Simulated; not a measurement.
**Nb3Tl: a trial structure relaxed**

Where does Nb3Tl go from the start given, Ni3Sn (D0_19) type (P6_3/mmc, No. 194)?

Program: an electronic-structure code. Level of theory: DFT PBE, scalar-relativistic, plane waves, PAW. These are calculated values, not measurements.

### Step 1. Starting point

Symmetry: P6_3/mmc, No. 194, hexagonal system. The conventional cell has a = 5.996 Å, b = 5.996 Å, c = 4.813 Å, α = 90.00°, β = 90.00°, γ = 120.00°. Nb (site symmetry mm2) has 4 Tl at 2.96 to 3.00 Å and 8 Nb at 2.97 to 3.00 Å as nearest neighbours. Tl (site symmetry -6m2) is surrounded by 12 Nb at 2.96 to 3.00 Å.

As a file:

```
Nb Tl
1.0
     5.99590    0.00000    0.00000
    -2.99795    5.19260    0.00000
     0.00000    0.00000    4.81263
Nb Tl
6 2
Cartesian
  2.9979 3.4583 1.2032
  -1.4960 4.3254 3.6095
  1.5020 0.8672 1.2032
  0.0000 1.7343 3.6095
  4.4939 0.8672 1.2032
  1.4960 4.3254 3.6095
  0.0000 3.4617 1.2032
  2.9979 1.7309 3.6095
```

### Step 2. Quick check of gap, pressure and forces

File input.yaml:

```yaml
crystal:
  lattice:
    - [5.9958991318, 0.0, 0.0]
    - [-2.9979495659, 5.1926009667, 0.0]
    - [0.0, 0.0, 4.8126341745]
  atoms:
    - { symbol: Nb, position: [0.833, 0.666, 0.25] }
    - { symbol: Nb, position: [0.167, 0.833, 0.75] }
    - { symbol: Nb, position: [0.334, 0.167, 0.25] }
    - { symbol: Nb, position: [0.167, 0.334, 0.75] }
    - { symbol: Nb, position: [0.833, 0.167, 0.25] }
    - { symbol: Nb, position: [0.666, 0.833, 0.75] }
    - { symbol: Tl, position: [0.3333333333, 0.6666666667, 0.25] }
    - { symbol: Tl, position: [0.6666666667, 0.3333333333, 0.75] }
basis:
  ecutwfc: 420
kpoints:
  mp_grid: { grid: [6, 6, 4] }
hamiltonian:
  xc: pbe
scf:
  occupations: { method: gaussian, width: 0.1 }
  lower_state_search: "off"
output:
  forces: true
  stress: true
  eigenvalues: true
```

Run with:

```
$ dft run input.yaml --threads 1 --pin off --max-ram 2560MiB --backend cpu --events-out ev --progress --plain --runs-dir out
```

The log of the run, cut to the lines that bear on the results:

```text
Warning: RAYON_NUM_THREADS=1 ignored (pool sized by the plan → 1); use --threads N
[...]
Pseudopotentials: kind: paw
Pseudopotential: Nb, paw, valence charge 13, recommended cutoff 420 eV (normal), Nb.paw
Pseudopotential: Tl, paw, valence charge 13, recommended cutoff 420 eV (normal), Tl.paw
Functional definition: PBE
[...]
Crystal: 8 atoms, lattice volume = 149.838 Å³
Basis set: ecut = 420 eV, 2879 PW (Γ), exchange–correlation on 90×90×72 points (8 copies of the dense FFT grid, shifted against one another)
Bands: 63, of which v1, the nominal top of the filled ones, is band 52 counted from 1 (51 counted from 0)
Symmetry: 24 space group operations
Space group: P63/mmc (ITA 194), of the structure as read, at distance tolerance 5.3e-5 Å
[...]
Entropy (-TS):   -0.055690 eV (-6.961 meV/atom)
Fermi energy:    17.385797 eV
[...]
--- Forces (eV/Å), atoms counted from 1 ---
  atom   1  Nb     0.00000000     1.13019515     0.00000000
  atom   2  Nb    -0.97877771     0.56509757     0.00000000
  atom   3  Nb    -0.97877771    -0.56509757     0.00000000
  atom   4  Nb     0.00000000    -1.13019515     0.00000000
  atom   5  Nb     0.97877771    -0.56509757     0.00000000
  atom   6  Nb     0.97877771     0.56509757     0.00000000
  atom   7  Tl     0.00000000    -0.00000000     0.00000000
  atom   8  Tl     0.00000000     0.00000000     0.00000000
[...]
--- Stress (GPa, compression-positive) ---
        2.795477       0.000000       0.000000
       -0.000000       2.795477       0.000000
        0.000000       0.000000       5.616738
  P = ⅓ Tr σ = 3.7359 GPa (37.359 kbar)
--- Band table (eV; the first three rows and the last of 21) ---
[...]
```

It took 7.2 s on 1 thread of AMD EPYC 7R43 (Zen 3), shared host; peak memory 0.52 GiB.

The probe gives pressure 3.7 GPa, largest force 1.13 eV/Å, gap on this mesh none (metal). Stress or forces are large, so a loose relaxation on a coarse mesh comes first.

[end of part 1 of 3]
